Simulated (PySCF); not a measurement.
# C₄H₃ClO₂S₂: NMR shifts and electronic excitations in gas and solvents, part 2 of 2

PySCF 2.14.0. Atoms count from 0. The steps go on from the part before.

**8. TDDFT and polarisability: wB97X-D/def2-SVPD**

Job settings and geometry (Å):

```
{"job": {"kind": "uv", "xc": "wB97X-D", "basis": "def2-SVPD", "dynamic": true, "nstates": 6, "ntriplets": 0}, "charge": 0, "multiplicity": 1}
O     -5.914280     1.295542     1.108404
S     -5.612925     1.144788    -0.296949
O     -6.114736     0.056271    -1.104621
Cl    -6.259125     2.908587    -1.223183
C     -3.890845     1.264752    -0.518476
C     -3.180230     0.735401    -1.569288
C     -1.801469     1.039425    -1.459610
C     -1.519775     1.792321    -0.344232
S     -2.908743     2.137113     0.591949
H     -3.646318     0.154335    -2.365472
H     -1.042942     0.711616    -2.170900
H     -0.546193     2.153306    -0.012598
```

Level: TDDFT wB97X-D/def2-SVPD, vertical, gas phase, core orbitals frozen in the response.

Standard output:

```text
coarse grid: 13248 points
cycle   1  E = -1559.9967184118  dE =  2.554e+00  |g| = 1.188e+00  |ddm| = 6.604e+00
cycle   2  E = -1559.6200308799  dE =  3.767e-01  |g| = 1.913e+00  |ddm| = 4.039e+00
cycle   3  E = -1560.2915657332  dE = -6.715e-01  |g| = 1.121e-01  |ddm| = 2.578e+00
cycle   4  E = -1560.2940073194  dE = -2.442e-03  |g| = 6.501e-02  |ddm| = 3.940e-01
cycle   5  E = -1560.2950825420  dE = -1.075e-03  |g| = 1.182e-02  |ddm| = 1.643e-01
cycle   6  E = -1560.2951204447  dE = -3.790e-05  |g| = 5.958e-03  |ddm| = 3.854e-02
cycle   7  E = -1560.2951314630  dE = -1.102e-05  |g| = 1.448e-03  |ddm| = 1.796e-02
cycle   8  E = -1560.2951322937  dE = -8.307e-07  |g| = 8.104e-04  |ddm| = 5.311e-03
final grid: 118608 points
cycle   9  E = -1560.4744277921  dE = -1.018e-04  |g| = 6.255e-03  |ddm| = 1.710e-01
cycle  10  E = -1560.4744305513  dE = -2.759e-06  |g| = 5.456e-03  |ddm| = 2.672e-02
cycle  11  E = -1560.4744378529  dE = -7.302e-06  |g| = 9.351e-04  |ddm| = 1.149e-02
cycle  12  E = -1560.4744380378  dE = -1.850e-07  |g| = 5.735e-04  |ddm| = 2.672e-03
cycle  13  E = -1560.4744381203  dE = -8.242e-08  |g| = 1.669e-04  |ddm| = 1.077e-03
cycle  14  E = -1560.4744381300  dE = -9.710e-09  |g| = 6.032e-05  |ddm| = 5.299e-04
cycle  15  E = -1560.4744381315  dE = -1.550e-09  |g| = 2.421e-05  |ddm| = 2.382e-04
cycle  16  E = -1560.4744381318  dE = -3.147e-10  |g| = 1.119e-05  |ddm| = 8.841e-05
converged SCF energy = -1560.4744381318

Static polarisability (au): isotropic 104.197, principal 84.255 101.548 126.786

Singlet excitations
state   eV       nm        f      main configurations
  1   4.8928    253.4   0.13979   H->L 0.91
  2   5.2977    234.0   0.07117   H-1->L 0.86
  3   5.4244    228.6   0.00108   H-2->L 0.73, H-2->L+1 0.17
  4   5.8615    211.5   0.06116   H->L+1 0.50, H-4->L 0.23, H-3->L 0.12
  5   6.2811    197.4   0.00330   H-5->L 0.69, H-4->L 0.13
  6   6.3403    195.5   0.03102   H-4->L 0.41, H-5->L 0.15, H->L+1 0.12
```

It took 64 s on 1 thread of Arm Neoverse V1, shared host; peak memory 1.1 GiB.

The orbitals next to the gap, with their largest atomic shares:

| orbital | eV | atoms |
| --- | --- | --- |
| HOMO−3 | -11.64 | Cl3 39 %, O0 20 %, O2 20 % |
| HOMO−2 | -11.10 | Cl3 57 %, O0 21 %, O2 21 % |
| HOMO−1 | -10.17 | S8 42 %, C5 22 %, C6 14 % |
| HOMO | -9.85 | C4 26 %, C7 25 %, C6 18 % |
| LUMO | -0.89 | Cl3 23 %, S1 17 %, C7 11 % |
| LUMO+1 | 0.37 | Cl3 22 %, S1 16 %, S8 12 % |
| LUMO+2 | 1.42 | S8 66 %, C4 8 %, C7 7 % |

With each of the 6 states as a Gaussian band of 0.4 eV half-width at 1/e, the curve within the window shown has maxima at 249 nm (ε 7,000) L/(mol cm). Beyond the last state computed it falls off for lack of states. The curve at chosen wavelengths:

| nm | ε (L/mol/cm) |
| --- | --- |
| 187 | 831 |
| 191 | 1360 |
| 195 | 1880 |
| 199 | 2337 |
| 203 | 2728 |
| 207 | 3032 |
| 211 | 3220 |
| 216 | 3341 |
| 220 | 3476 |
| 224 | 3767 |
| 228 | 4251 |
| 232 | 4888 |
| 236 | 5590 |
| 240 | 6243 |
| 244 | 6734 |
| 248 | 6959 |
| 252 | 6855 |
| 256 | 6417 |
| 260 | 5704 |
| 265 | 4582 |
| 269 | 3638 |
| 273 | 2758 |
| 277 | 2002 |
| 281 | 1396 |
| 285 | 938 |
| 289 | 609 |

Ground-state properties from the same run:

| property | computed |
| --- | --- |
| dipole moment (D) | 5.34 |
| polarisability (Å³) | 15.44 |
| HOMO–LUMO gap (eV) | 8.96 |
| −ε(HOMO) (eV) | 9.85 |
| C6 with itself (au) | 4165 |

**9. TDDFT and polarisability: wB97X-D/def2-SVPD in benzene**

Same as in step 8 but for these lines:

```diff
@@ -1,2 +1,2 @@
-{"job": {"kind": "uv", "xc": "wB97X-D", "basis": "def2-SVPD", "dynamic": true, "nstates": 6, "ntriplets": 0}, "charge": 0, "multiplicity": 1}
+{"job": {"kind": "uv", "xc": "wB97X-D", "basis": "def2-SVPD", "solvent": "benzene", "nstates": 6, "ntriplets": 0}, "charge": 0, "multiplicity": 1}
 O     -5.914280     1.295542     1.108404
```

Method: TDDFT wB97X-D/def2-SVPD, vertical, IEF-PCM benzene (non-equilibrium linear response), core orbitals frozen in the response.

Standard output:

```text
coarse grid: 13248 points
cycle   1  E = -1560.0072822548  dE =  2.543e+00  |g| = 1.179e+00  |ddm| = 6.609e+00
cycle   2  E = -1559.6731601758  dE =  3.341e-01  |g| = 1.841e+00  |ddm| = 3.974e+00
cycle   3  E = -1560.2973039775  dE = -6.241e-01  |g| = 9.984e-02  |ddm| = 2.506e+00
cycle   4  E = -1560.2992501794  dE = -1.946e-03  |g| = 5.801e-02  |ddm| = 3.485e-01
cycle   5  E = -1560.3001039464  dE = -8.538e-04  |g| = 1.011e-02  |ddm| = 1.483e-01
cycle   6  E = -1560.3001344039  dE = -3.046e-05  |g| = 5.170e-03  |ddm| = 3.424e-02
cycle   7  E = -1560.3001428385  dE = -8.435e-06  |g| = 1.256e-03  |ddm| = 1.713e-02
final grid: 118608 points
cycle   8  E = -1560.4794269789  dE = -1.027e-04  |g| = 5.926e-03  |ddm| = 1.717e-01
cycle   9  E = -1560.4794301733  dE = -3.194e-06  |g| = 4.952e-03  |ddm| = 2.591e-02
cycle  10  E = -1560.4794359956  dE = -5.822e-06  |g| = 1.074e-03  |ddm| = 1.073e-02
cycle  11  E = -1560.4794362283  dE = -2.327e-07  |g| = 6.038e-04  |ddm| = 2.215e-03
cycle  12  E = -1560.4794363172  dE = -8.885e-08  |g| = 1.327e-04  |ddm| = 1.106e-03
cycle  13  E = -1560.4794363262  dE = -9.062e-09  |g| = 4.734e-05  |ddm| = 5.349e-04
cycle  14  E = -1560.4794363276  dE = -1.376e-09  |g| = 2.202e-05  |ddm| = 2.340e-04
cycle  15  E = -1560.4794363279  dE = -2.660e-10  |g| = 1.102e-05  |ddm| = 7.891e-05
converged SCF energy = -1560.4794363279

Static polarisability (au): isotropic 121.442, principal 97.377 120.031 146.919

Singlet excitations
state   eV       nm        f      main configurations
  1   4.7513    260.9   0.19362   H->L 0.93
  2   5.1521    240.6   0.09894   H-1->L 0.92
  3   5.4679    226.7   0.00071   H-2->L 0.81, H-2->L+1 0.15
  4   5.8123    213.3   0.08415   H->L+1 0.59, H-4->L 0.18, H-3->L 0.11
  5   6.2830    197.3   0.01496   H-4->L 0.47, H->L+1 0.20, H-1->L+1 0.14
  6   6.3676    194.7   0.01725   H-5->L 0.74, H-1->L+1 0.14
```

Wall time 50 s (1 thread of Arm Neoverse V1, shared host); peak memory 1.1 GiB.

Key values: HOMO -9.70 eV, LUMO -0.84 eV; lowest singlet 4.75 eV.

**10. Excited states and response: wB97X-D/def2-SVPD in chloroform**

Same as in step 9 but for these lines:

```diff
@@ -1,2 +1,2 @@
-{"job": {"kind": "uv", "xc": "wB97X-D", "basis": "def2-SVPD", "solvent": "benzene", "nstates": 6, "ntriplets": 0}, "charge": 0, "multiplicity": 1}
+{"job": {"kind": "uv", "xc": "wB97X-D", "basis": "def2-SVPD", "solvent": "chloroform", "nstates": 6, "ntriplets": 0}, "charge": 0, "multiplicity": 1}
 O     -5.914280     1.295542     1.108404
```

Method: TDDFT wB97X-D/def2-SVPD, vertical, IEF-PCM chloroform (non-equilibrium linear response), core orbitals frozen in the response.

Standard output:

```text
coarse grid: 13248 points
cycle   1  E = -1560.0128672830  dE =  2.538e+00  |g| = 1.173e+00  |ddm| = 6.611e+00
cycle   2  E = -1559.7011879256  dE =  3.117e-01  |g| = 1.803e+00  |ddm| = 3.944e+00
cycle   3  E = -1560.3005233795  dE = -5.993e-01  |g| = 9.425e-02  |ddm| = 2.468e+00
cycle   4  E = -1560.3022797518  dE = -1.756e-03  |g| = 5.454e-02  |ddm| = 3.305e-01
cycle   5  E = -1560.3030337764  dE = -7.540e-04  |g| = 9.231e-03  |ddm| = 1.397e-01
cycle   6  E = -1560.3030609338  dE = -2.716e-05  |g| = 4.866e-03  |ddm| = 3.264e-02
cycle   7  E = -1560.3030684022  dE = -7.468e-06  |g| = 1.197e-03  |ddm| = 1.696e-02
final grid: 118608 points
cycle   8  E = -1560.4823406731  dE = -1.030e-04  |g| = 5.880e-03  |ddm| = 1.723e-01
cycle   9  E = -1560.4823442082  dE = -3.535e-06  |g| = 4.761e-03  |ddm| = 2.560e-02
cycle  10  E = -1560.4823495600  dE = -5.352e-06  |g| = 1.028e-03  |ddm| = 1.005e-02
cycle  11  E = -1560.4823497802  dE = -2.202e-07  |g| = 5.803e-04  |ddm| = 2.260e-03
cycle  12  E = -1560.4823498634  dE = -8.326e-08  |g| = 1.290e-04  |ddm| = 1.117e-03
cycle  13  E = -1560.4823498721  dE = -8.685e-09  |g| = 4.651e-05  |ddm| = 5.227e-04
cycle  14  E = -1560.4823498734  dE = -1.327e-09  |g| = 2.134e-05  |ddm| = 2.309e-04
cycle  15  E = -1560.4823498737  dE = -2.497e-10  |g| = 1.040e-05  |ddm| = 7.633e-05
converged SCF energy = -1560.4823498737

Static polarisability (au): isotropic 133.527, principal 107.376 133.536 159.669

Singlet excitations
state   eV       nm        f      main configurations
  1   4.7031    263.6   0.18740   H->L 0.93
  2   5.1002    243.1   0.08799   H-1->L 0.93
  3   5.4987    225.5   0.00091   H-2->L 0.83, H-2->L+1 0.14
  4   5.8012    213.7   0.08618   H->L+1 0.64, H-4->L 0.16, H-3->L 0.10
  5   6.2606    198.0   0.01885   H-4->L 0.43, H-1->L+1 0.25, H->L+1 0.16
  6   6.3405    195.5   0.05588   H-1->L+1 0.61, H-4->L 0.14
```

Run time: 50 s. Hardware: 1 thread of Arm Neoverse V1, shared host; peak memory 1.1 GiB.

In short: HOMO -9.63 eV, LUMO -0.84 eV; lowest singlet 4.70 eV.

**11. Comparing the runs: NMR shifts**

Shifts (ppm) of some atoms, chosen among heavy atoms and hydrogens apart, means over like atoms, with basis size and wall time:

| run | C4 | C7 | H9 | H10 | O0 | S1 | S8 | functions | time |
| --- | --- | --- | --- | --- | --- | --- | --- | --- | --- |
| PBE0/pcSseg-1 in benzene | 155.5 | 146.2 | 7.94 | 7.34 | 328.2 | 329 | 237 | 189 | 28 s |
| PBE0/pcSseg-1 in chloroform | 155.1 | 147.7 | 8.01 | 7.44 | 326.9 | 331 | 236 | 189 | 26 s |
| PBE0/pcSseg-1 in cyclohexane | 155.5 | 145.9 | 7.92 | 7.32 | 328.4 | 329 | 237 | 189 | 26 s |
| WP04/pcSseg-1 in chloroform | 159.8 | 150.5 | 7.76 | 7.17 | 322.4 | 333 | 253 | 189 | 25 s |
| wB97X-D/pcSseg-1 in chloroform | 156.6 | 150.5 | 8.04 | 7.41 | 320.6 | 334 | 239 | 189 | 35 s |

**12. Comparing the runs: electronic excitations**

Excitations and ground-state properties, with basis size and wall time:

| run | lowest singlet (eV) | brightest (eV) | f | gap (eV) | α (Å³) | μ (D) | functions | time |
| --- | --- | --- | --- | --- | --- | --- | --- | --- |
| wB97X-D/def2-SVPD | 4.89 | 4.89 | 0.140 | 8.96 | 15.44 | 5.34 | 231 | 64 s |
| wB97X-D/def2-SVPD in benzene | 4.75 | 4.75 | 0.194 | 8.86 | 18.00 | 6.10 | 231 | 50 s |
| wB97X-D/def2-SVPD in chloroform | 4.70 | 4.70 | 0.187 | 8.79 | 19.79 | 6.56 | 231 | 50 s |

The continuum's effect on the ground state:

| solvent | ε | polarisation energy (Eh) | μ (D) |
| --- | --- | --- | --- |
| benzene | 2.27 | -0.0055 | 6.10 |
| chloroform | 4.71 | -0.0091 | 6.56 |

**13. Summary of results**

This closing draws on all 2 parts.

| quantity | value |
| --- | --- |
| point group | C1 |
| rotational constants (main isotopes) | 1.89, 0.75, 0.72 GHz |
| ¹³C shifts against TMS (PBE0/pcSseg-1, benzene) | 155.5, 146.2, 140.5, 133.1 ppm |
| ¹H shifts against TMS (PBE0/pcSseg-1, benzene) | 7.94, 7.82, 7.34 ppm |
| ¹⁷O shifts against H2O (PBE0/pcSseg-1, benzene, means over atoms taken as alike) | 328.2 ppm |
| ³³S shifts against CS2 (PBE0/pcSseg-1, benzene) | 329, 237 ppm |
| shieldings of Cl (PBE0/pcSseg-1, benzene) | Cl3 201.8 ppm |
| lowest singlet (wB97X-D/def2-SVPD) | 4.89 eV (253 nm), f = 0.140 |
| range of the shift of S1 (PBE0/pcSseg-1 runs) | 329 to 331 ppm |
| range of the lowest singlet | 4.70 to 4.89 eV |

In words: Over 7 steps the energy fell by 0.104 eV; of the close pairs, S1–Cl3 changed most, 2.038 to 2.094 Å. No frequency check was run at this level, so the end point may be a saddle. At PBE0/pcSseg-1: Shielding is most anisotropic at Cl3 (span 1186 ppm, paramagnetic term -937 ppm). NICS(1)zz of -26 ppm above the planar ring from C4 marks a diatropic (aromatic) ring current. The first singlet state (HOMO→LUMO 0.91) lies at 4.89 eV and is bright. At one level, PBE0/pcSseg-1: Among the atoms with a shift in every run: In ppm, S1 moves most: its shift spreads over 2 ppm, from 329 (PBE0/pcSseg-1 in cyclohexane) to 331 (PBE0/pcSseg-1 in chloroform). The lowest singlet runs from 4.70 eV (wB97X-D/def2-SVPD in chloroform) to 4.89 eV (wB97X-D/def2-SVPD), while the orbital gap spans 8.79 to 8.96 eV. The lowest state need not be the same one in every run. The continuum holds electrostatics alone: no hydrogen bonds to the solvent, and the gas-phase geometry is kept.
